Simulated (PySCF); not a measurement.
**Changing the system itself: CoHO**

One physical setting of the base script is moved in each run, with the edits that it forces.

Program: PySCF 2.14.0. Level of theory: each script names its method and basis. These are calculated values, not measurements.

3 further runs of the same task are left out: 3 that didn't finish.

## Step 1: The system as given

CoHO: 3 atoms, charge 0, spin multiplicity 1.

Bond lengths: Co1–O2 1.552 Å, Co1–H3 1.454 Å. Angles: O2–Co1–H3 102.7°.

## Step 2: The base run

input.py reads:

```python
from pyscf import gto, scf, cc

mol = gto.M(
    atom='Co 0.239 0 -0.2175; O -0.9677 0 0.759; H 1.3794 0 0.6852',
    basis='6-31g*',
    charge=0,
    spin=0,
    verbose=4,
)
mf = scf.RHF(mol)
mf = mf.density_fit(auxbasis='def2-universal-jkfit')
mf = mf.newton()
mf.kernel()
mycc = cc.CCSD(mf, frozen=6)
mycc.kernel()
mf.dip_moment()
print('orbital energies (hartree):', mf.mo_energy[..., max(0, mol.nelec[1]-3):mol.nelec[0]+3].round(4))
```

Started as:

```sh
OMP_NUM_THREADS=1 python input.py
```

The log of this run is left out.

It gives: E(SCF) = -1456.343610 Eh, 8 macro-iterations, E(CCSD) − E(SCF) = -0.57816 Eh, μ = 6.07 D (of the SCF density).

## Step 3: Coordinates × 0.93

Run 1 changes geometry: coordinates × 1 → coordinates × 0.93.

Changes to input.py since step 2:

```diff
@@ -3,3 +3,3 @@
 mol = gto.M(
-    atom='Co 0.239 0 -0.2175; O -0.9677 0 0.759; H 1.3794 0 0.6852',
+    atom='Co 0.2223 0 -0.2023; O -0.9 0 0.7059; H 1.2828 0 0.6372',
     basis='6-31g*',
```

Started as:

```sh
OMP_NUM_THREADS=1 python input.py
```

Standard output:

```text
PySCF version 2.14.0

[INPUT] verbose = 4
[INPUT] num. atoms = 3
[INPUT] num. electrons = 36
[INPUT] charge = 0
[INPUT] spin (= nelec alpha-beta = 2S) = 0
[INPUT] symmetry False subgroup None
[INPUT] Mole.unit = angstrom
[INPUT] Symbol           X                Y                Z      unit          X                Y                Z       unit  Magmom
[INPUT]  1 Co     0.222300000000   0.000000000000  -0.202300000000 AA    0.420086117491   0.000000000000  -0.382291595000 Bohr   0.0
[INPUT]  2 O     -0.900000000000   0.000000000000   0.705900000000 AA   -1.700753512109   0.000000000000   1.333957671330 Bohr   0.0
[INPUT]  3 H      1.282800000000   0.000000000000   0.637200000000 AA    2.424140672592   0.000000000000   1.204133486573 Bohr   0.0

nuclear repulsion = 91.6729604318298
number of shells = 20
number of NR pGTOs = 128
number of NR cGTOs = 50
basis = 6-31g*
ecp = {}

******** <class 'pyscf.soscf.newton_ah.SecondOrderDFRHF'> ********
method = SecondOrderDFRHF
initial guess = minao
damping factor = 0
level_shift factor = 0
DIIS = <class 'pyscf.scf.diis.CDIIS'>
diis_start_cycle = 1
diis_space = 8
diis_damp = 0
SCF conv_tol = 1e-09
SCF conv_tol_grad = None
SCF max_cycles = 50
direct_scf = False
******** <class 'pyscf.df.df_jk.DFRHF'> Newton solver flags ********
SCF tol = 1e-09
conv_tol_grad = None
max. SCF cycles = 50
direct_scf = False
max_cycle_inner = 12
max_stepsize = 0.05
ah_start_tol = 1e+09
ah_level_shift = 0
ah_conv_tol = 1e-12
ah_lindep = 1e-14
ah_start_cycle = 1
ah_max_cycle = 40
ah_grad_trust_region = 2.5
kf_interval = 4
kf_trust_region = 5
canonicalization = True
Set conv_tol_grad to 3.16228e-05
Initial guess from minao.
******** <class 'pyscf.df.df.DF'> ********
auxbasis = def2-universal-jkfit
  HOMO = 0.0975105736522495  LUMO = 0.108606247736469  gap/eV = 0.30193
Initial guess E= -1442.11878211229  |g|= 6.24986
macro= 0  E= -1451.38080356278  delta_E= -9.26202  |g|= 5.07492  3 KF 15 JK
macro= 1  E= -1454.73120079693  delta_E= -3.3504  |g|= 2.33964  3 KF 15 JK
macro= 2  E= -1455.69526869778  delta_E= -0.964068  |g|= 1.32232  2 KF 14 JK
macro= 3  E= -1456.07427385663  delta_E= -0.379005  |g|= 0.635969  2 KF 14 JK
macro= 4  E= -1456.30842141946  delta_E= -0.234148  |g|= 0.271019  3 KF 17 JK
macro= 5  E= -1456.32482106658  delta_E= -0.0163996  |g|= 0.00410326  5 KF 21 JK
macro= 6  E= -1456.32482803941  delta_E= -6.97283e-06  |g|= 2.51249e-05  3 KF 17 JK
macro= 7  E= -1456.32482803941  delta_E= -9.09495e-13  |g|= 5.85046e-06  1 KF 2 JK
Canonicalize SCF orbitals
macro X = 8  E=-1456.32482803941  |g|= 5.85046e-06  total 23 KF 124 JK
converged SCF energy = -1456.32482803941

******** <class 'pyscf.cc.dfccsd.RCCSD'> ********
CC2 = 0
CCSD nocc = 12, nmo = 44
frozen orbitals 6
max_cycle = 50
direct = 0
conv_tol = 1e-07
conv_tol_normt = 1e-05
diis_space = 6
diis_start_cycle = 0
diis_start_energy_diff = 1e+09
Init t2, MP2 energy = -1456.93688952388  E_corr(MP2) -0.612061484465026
Init E_corr(RCCSD) = -0.612061484474146
cycle = 1  E_corr(RCCSD) = -0.489641367630564  dE = 0.122420117  norm(t1,t2) = 0.234432
cycle = 2  E_corr(RCCSD) = -0.605218863178006  dE = -0.115577496  norm(t1,t2) = 0.17353
cycle = 3  E_corr(RCCSD) = -0.571006620435261  dE = 0.0342122427  norm(t1,t2) = 0.192427
cycle = 4  E_corr(RCCSD) = -0.570694367290275  dE = 0.000312253145  norm(t1,t2) = 0.0431979
cycle = 5  E_corr(RCCSD) = -0.580300325872204  dE = -0.00960595858  norm(t1,t2) = 0.0171675
cycle = 6  E_corr(RCCSD) = -0.581991414431249  dE = -0.00169108856  norm(t1,t2) = 0.0100337
cycle = 7  E_corr(RCCSD) = -0.581107101948888  dE = 0.000884312482  norm(t1,t2) = 0.00721045
cycle = 8  E_corr(RCCSD) = -0.581090873369257  dE = 1.62285796e-05  norm(t1,t2) = 0.00401168
cycle = 9  E_corr(RCCSD) = -0.581110596615322  dE = -1.97232461e-05  norm(t1,t2) = 0.00216908
cycle = 10  E_corr(RCCSD) = -0.581192933978948  dE = -8.23373636e-05  norm(t1,t2) = 0.00151855
cycle = 11  E_corr(RCCSD) = -0.581158958657508  dE = 3.39753214e-05  norm(t1,t2) = 0.000999208
cycle = 12  E_corr(RCCSD) = -0.581121068987327  dE = 3.78896702e-05  norm(t1,t2) = 0.000643433
cycle = 13  E_corr(RCCSD) = -0.581120791972244  dE = 2.77015084e-07  norm(t1,t2) = 0.000439641
cycle = 14  E_corr(RCCSD) = -0.581092966459278  dE = 2.7825513e-05  norm(t1,t2) = 0.000363256
cycle = 15  E_corr(RCCSD) = -0.581123214265401  dE = -3.02478061e-05  norm(t1,t2) = 0.000307149
cycle = 16  E_corr(RCCSD) = -0.581125495214864  dE = -2.28094946e-06  norm(t1,t2) = 0.000258933
cycle = 17  E_corr(RCCSD) = -0.58114441273427  dE = -1.89175194e-05  norm(t1,t2) = 0.000216906
cycle = 18  E_corr(RCCSD) = -0.581145631702745  dE = -1.21896848e-06  norm(t1,t2) = 0.000190302
cycle = 19  E_corr(RCCSD) = -0.581142588038493  dE = 3.04366425e-06  norm(t1,t2) = 0.000166699
cycle = 20  E_corr(RCCSD) = -0.581134858697217  dE = 7.72934128e-06  norm(t1,t2) = 0.000117455
cycle = 21  E_corr(RCCSD) = -0.581127063411869  dE = 7.79528535e-06  norm(t1,t2) = 7.37162e-05
cycle = 22  E_corr(RCCSD) = -0.581121318338446  dE = 5.74507342e-06  norm(t1,t2) = 5.48536e-05
cycle = 23  E_corr(RCCSD) = -0.58111973925377  dE = 1.57908468e-06  norm(t1,t2) = 3.70561e-05
cycle = 24  E_corr(RCCSD) = -0.581118904895991  dE = 8.3435778e-07  norm(t1,t2) = 2.74268e-05
cycle = 25  E_corr(RCCSD) = -0.581120526750492  dE = -1.6218545e-06  norm(t1,t2) = 1.66513e-05
cycle = 26  E_corr(RCCSD) = -0.581119869566386  dE = 6.57184106e-07  norm(t1,t2) = 1.18419e-05
cycle = 27  E_corr(RCCSD) = -0.581120235786767  dE = -3.6622038e-07  norm(t1,t2) = 9.84937e-06
cycle = 28  E_corr(RCCSD) = -0.581119755574764  dE = 4.80212002e-07  norm(t1,t2) = 6.90575e-06
cycle = 29  E_corr(RCCSD) = -0.581119680110822  dE = 7.5463942e-08  norm(t1,t2) = 5.5107e-06
RCCSD converged
E(RCCSD) = -1456.905947719524  E_corr = -0.5811196801108225
Dipole moment(X, Y, Z, Debye):  2.48190, -0.00000, -4.66399
orbital energies (hartree): [-0.4824 -0.4363 -0.4087  0.0145  0.063   0.0901]
```

Wall time 14 s (1 thread of Arm Neoverse N1, shared host).

Result: E(SCF) = -1456.324828 Eh (+0.5111 eV from the base), 8 macro-iterations, E(CCSD) − E(SCF) = -0.58112 Eh, μ = 5.28 D (of the SCF density).

## Step 4: PCM, ε = 78.36

Run 2 changes solvent: none (gas phase) → PCM, ε = 78.36; step after the SCF: ccsd → analyze.

input.py reads:

```python
from pyscf import gto, scf, solvent

mol = gto.M(
    atom='Co 0.239 0 -0.2175; O -0.9677 0 0.759; H 1.3794 0 0.6852',
    basis='6-31g*',
    charge=0,
    spin=0,
    verbose=4,
)
mf = scf.RHF(mol)
mf = mf.density_fit(auxbasis='def2-universal-jkfit')
mf = solvent.PCM(mf)
mf.with_solvent.eps = 78.36
mf = mf.newton()
mf.kernel()
mf.analyze()
print('orbital energies (hartree):', mf.mo_energy[..., max(0, mol.nelec[1]-3):mol.nelec[0]+3].round(4))
```

Started as:

```sh
OMP_NUM_THREADS=1 python input.py
```

Standard output:

```text
[... 10 set-up lines left out, the same as in an earlier log ...]
[INPUT]  1 Co     0.239000000000   0.000000000000  -0.217500000000 AA    0.451644543771   0.000000000000  -0.411015432093 Bohr   0.0
[INPUT]  2 O     -0.967700000000   0.000000000000   0.759000000000 AA   -1.828687970742   0.000000000000   1.434302128545 Bohr   0.0
[INPUT]  3 H      1.379400000000   0.000000000000   0.685200000000 AA    2.606688216225   0.000000000000   1.294840340552 Bohr   0.0
[... 1 set-up line left out, the same as in an earlier log ...]
nuclear repulsion = 85.2598930341761
[... 6 set-up lines left out, the same as in an earlier log ...]
******** <class 'pyscf.soscf.newton_ah.SecondOrderPCMDFRHF'> ********
method = SecondOrderPCMDFRHF
[... 11 set-up lines left out, the same as in an earlier log ...]
******** <class 'pyscf.solvent.pcm.PCM'> (In testing) ********
[... 1 set-up line left out, the same as in an earlier log ...]
WARN: PCM is an experimental feature. It is still in testing.
Features and APIs may be changed in the future.
[... 1 set-up line left out, the same as in an earlier log ...]
lebedev_order = 29 (302 grids per sphere)
eps = 78.36
frozen = False
******** <class 'pyscf.solvent._attach_solvent.PCMDFRHF'> Newton solver flags ********
[... 20 set-up lines left out, the same as in an earlier log ...]
PCM E_diel = -0.000821478092640799
  HOMO = 0.113375995152326  LUMO = 0.127252325152764  gap/eV = 0.37759
PCM E_diel = -0.210561329740472
Solvent Energy = -0.210561329740472
Initial guess E= -1441.15817724854  |g|= 5.8521
PCM E_diel = -0.132300464954334
PCM E_diel = -0.056249146248943
PCM E_diel = -0.0433661710181125
Solvent Energy = -0.0433661710181125
macro= 0  E= -1453.1664012001  delta_E= -12.0082  |g|= 3.99148  3 KF 15 JK
PCM E_diel = -0.0299688822465893
PCM E_diel = -0.022549325604886
Solvent Energy = -0.022549325604886
macro= 1  E= -1454.77076347127  delta_E= -1.60436  |g|= 2.37602  2 KF 14 JK
PCM E_diel = -0.0139694698809748
PCM E_diel = -0.0090336163111485
Solvent Energy = -0.0090336163111485
macro= 2  E= -1455.78323150531  delta_E= -1.01247  |g|= 1.17162  2 KF 14 JK
PCM E_diel = -0.0141825396580882
PCM E_diel = -0.0341451977683225
PCM E_diel = -0.0338803185573157
Solvent Energy = -0.0338803185573157
macro= 3  E= -1456.28270896361  delta_E= -0.499477  |g|= 0.382343  3 KF 16 JK
PCM E_diel = -0.0376201534134812
PCM E_diel = -0.0413076800922109
PCM E_diel = -0.0409285492210359
Solvent Energy = -0.0409285492210359
macro= 4  E= -1456.37016706195  delta_E= -0.0874581  |g|= 0.128832  3 KF 15 JK
PCM E_diel = -0.0387727946150981
PCM E_diel = -0.0383298846338047
PCM E_diel = -0.0383220743156425
PCM E_diel = -0.0383142071318947
PCM E_diel = -0.0383129596284002
Solvent Energy = -0.0383129596284002
macro= 5  E= -1456.37469219881  delta_E= -0.00452514  |g|= 6.12382e-05  5 KF 23 JK
PCM E_diel = -0.0383119815821645
Solvent Energy = -0.0383119815821645
macro= 6  E= -1456.37469219914  delta_E= -3.26963e-10  |g|= 1.92472e-05  1 KF 5 JK
Canonicalize SCF orbitals
macro X = 7  E=-1456.37469219914  |g|= 1.92472e-05  total 20 KF 110 JK
converged SCF energy = -1456.37469219914
**** SCF Summaries ****
Total Energy =                       -1456.374692199135097
Nuclear Repulsion Energy =              85.259893034176116
One-electron Energy =                -2186.737996709244726
Two-electron Energy =                  645.141723457515809
Two-electron Coulomb Energy =          711.531828023482262
DFT Exchange-Correlation Energy =      -66.390104565966453
HOMO-LUMO gap [eV] =                     0.377594172182821
**** MO energy ****
MO #1   energy= -283.158509262861  occ= 2
MO #2   energy= -34.9835745785345  occ= 2
MO #3   energy= -30.2535358740909  occ= 2
MO #4   energy= -30.2343578939762  occ= 2
MO #5   energy= -30.2263672824014  occ= 2
MO #6   energy= -20.5194053675567  occ= 2
MO #7   energy= -4.59054295773938  occ= 2
MO #8   energy= -3.09104939728401  occ= 2
MO #9   energy= -3.06578927070798  occ= 2
MO #10  energy= -3.06331650479225  occ= 2
MO #11  energy= -1.20038003655412  occ= 2
MO #12  energy= -0.715260730302589 occ= 2
MO #13  energy= -0.685138470231727 occ= 2
MO #14  energy= -0.648871731247619 occ= 2
MO #15  energy= -0.496099568454278 occ= 2
MO #16  energy= -0.453800203423164 occ= 2
MO #17  energy= -0.446196836540754 occ= 2
MO #18  energy= -0.420986473038961 occ= 2
MO #19  energy= 0.0369844922936976 occ= 0
MO #20  energy= 0.0733918516261372 occ= 0
MO #21  energy= 0.0794775539600495 occ= 0
MO #22  energy= 0.128735247539176  occ= 0
MO #23  energy= 0.15549005928276   occ= 0
MO #24  energy= 0.183536332239908  occ= 0
MO #25  energy= 0.244401011362287  occ= 0
MO #26  energy= 0.34004178105097   occ= 0
MO #27  energy= 0.453180978588803  occ= 0
MO #28  energy= 0.550603143718468  occ= 0
MO #29  energy= 1.14764193436607   occ= 0
MO #30  energy= 1.2802983213523    occ= 0
MO #31  energy= 1.28513330450374   occ= 0
MO #32  energy= 1.30964010656171   occ= 0
MO #33  energy= 1.68688924353434   occ= 0
MO #34  energy= 1.7960789096278    occ= 0
MO #35  energy= 1.8517243545248    occ= 0
MO #36  energy= 1.86324552446913   occ= 0
MO #37  energy= 1.99191722492801   occ= 0
MO #38  energy= 2.1149915493941    occ= 0
MO #39  energy= 2.15136759396718   occ= 0
MO #40  energy= 2.21818551986956   occ= 0
MO #41  energy= 2.24594444962813   occ= 0
MO #42  energy= 2.26138733092621   occ= 0
MO #43  energy= 2.3711403175641    occ= 0
MO #44  energy= 2.52019647903949   occ= 0
MO #45  energy= 2.6000916749337    occ= 0
MO #46  energy= 2.61761440762497   occ= 0
MO #47  energy= 2.68735481943598   occ= 0
MO #48  energy= 2.93949040646176   occ= 0
MO #49  energy= 3.14350563198863   occ= 0
MO #50  energy= 3.16216233480337   occ= 0
 ** Mulliken pop on meta-lowdin orthogonal AOs  **
 ** Mulliken pop  **
pop of  0 Co 1s           2.00000
pop of  0 Co 2s           2.00000
pop of  0 Co 3s           1.99991
pop of  0 Co 4s           0.51172
pop of  0 Co 5s           0.01939
pop of  0 Co 2px          2.00000
pop of  0 Co 2py          2.00000
pop of  0 Co 2pz          2.00000
pop of  0 Co 3px          1.99911
pop of  0 Co 3py          1.99969
pop of  0 Co 3pz          1.99956
pop of  0 Co 4px          0.02924
pop of  0 Co 4py          0.03023
pop of  0 Co 4pz          0.02027
pop of  0 Co 5px          0.00433
pop of  0 Co 5py          0.00053
pop of  0 Co 5pz          0.00240
pop of  0 Co 3dxy         1.05020
pop of  0 Co 3dyz         1.22623
pop of  0 Co 3dz^2        1.97647
pop of  0 Co 3dxz         0.83723
pop of  0 Co 3dx2-y2      1.89588
pop of  0 Co 4dxy         0.00294
pop of  0 Co 4dyz         0.00301
pop of  0 Co 4dz^2        0.00540
pop of  0 Co 4dxz         0.00089
pop of  0 Co 4dx2-y2      0.00484
pop of  0 Co 4f-3         0.00032
pop of  0 Co 4f-2         0.00049
pop of  0 Co 4f-1         0.00012
pop of  0 Co 4f+0         0.00052
pop of  0 Co 4f+1         0.00064
pop of  0 Co 4f+2         0.00053
pop of  0 Co 4f+3         0.00020
pop of  1 O 1s            1.99999
pop of  1 O 2s            1.89914
pop of  1 O 3s            0.00322
pop of  1 O 2px           1.55752
pop of  1 O 2py           1.67026
pop of  1 O 2pz           1.87810
pop of  1 O 3px           0.00725
pop of  1 O 3py           0.01196
pop of  1 O 3pz           0.00999
pop of  1 O 3dxy          0.00234
pop of  1 O 3dyz          0.00168
pop of  1 O 3dz^2         0.00212
pop of  1 O 3dxz          0.00219
pop of  1 O 3dx2-y2       0.00112
pop of  2 H 1s            1.32520
pop of  2 H 2s            0.00563
 ** Mulliken atomic charges  **
charge of    0Co =      1.37770
charge of    1O =     -1.04687
charge of    2H =     -0.33083
Dipole moment(X, Y, Z, Debye):  3.83375, -0.00000, -6.60017
orbital energies (hartree): [-0.4538 -0.4462 -0.421   0.037   0.0734  0.0795]
```

Run time: 11 s. Hardware: 1 thread of Arm Neoverse N1, shared host.

This run: E(SCF) = -1456.374692 Eh (-0.8458 eV from the base), 7 macro-iterations, μ = 7.63 D.

## Step 5: Comparison

| run | E(SCF) (hartree) | from base (eV) | cycles | gap (eV) | SCF dipole (D) | after the SCF |
| --- | --- | --- | --- | --- | --- | --- |
| base | -1456.343610 | 0 | 8 macro | 11.09 | 6.07 | CCSD correlation -15.733 eV, core frozen |
| coordinates × 0.93 | -1456.324828 | +0.5111 | 8 macro | 11.52 | 5.28 | CCSD correlation -15.813 eV, core frozen |
| PCM, ε = 78.36 | -1456.374692 | -0.8458 | 7 macro | 12.46 | 7.63 | n/a |

In words: The largest comparable shift of the SCF energy, -0.846 eV, comes with the run “PCM, ε = 78.36”. A continuum solvent with ε = 78.36 lowers the energy by 0.846 eV.
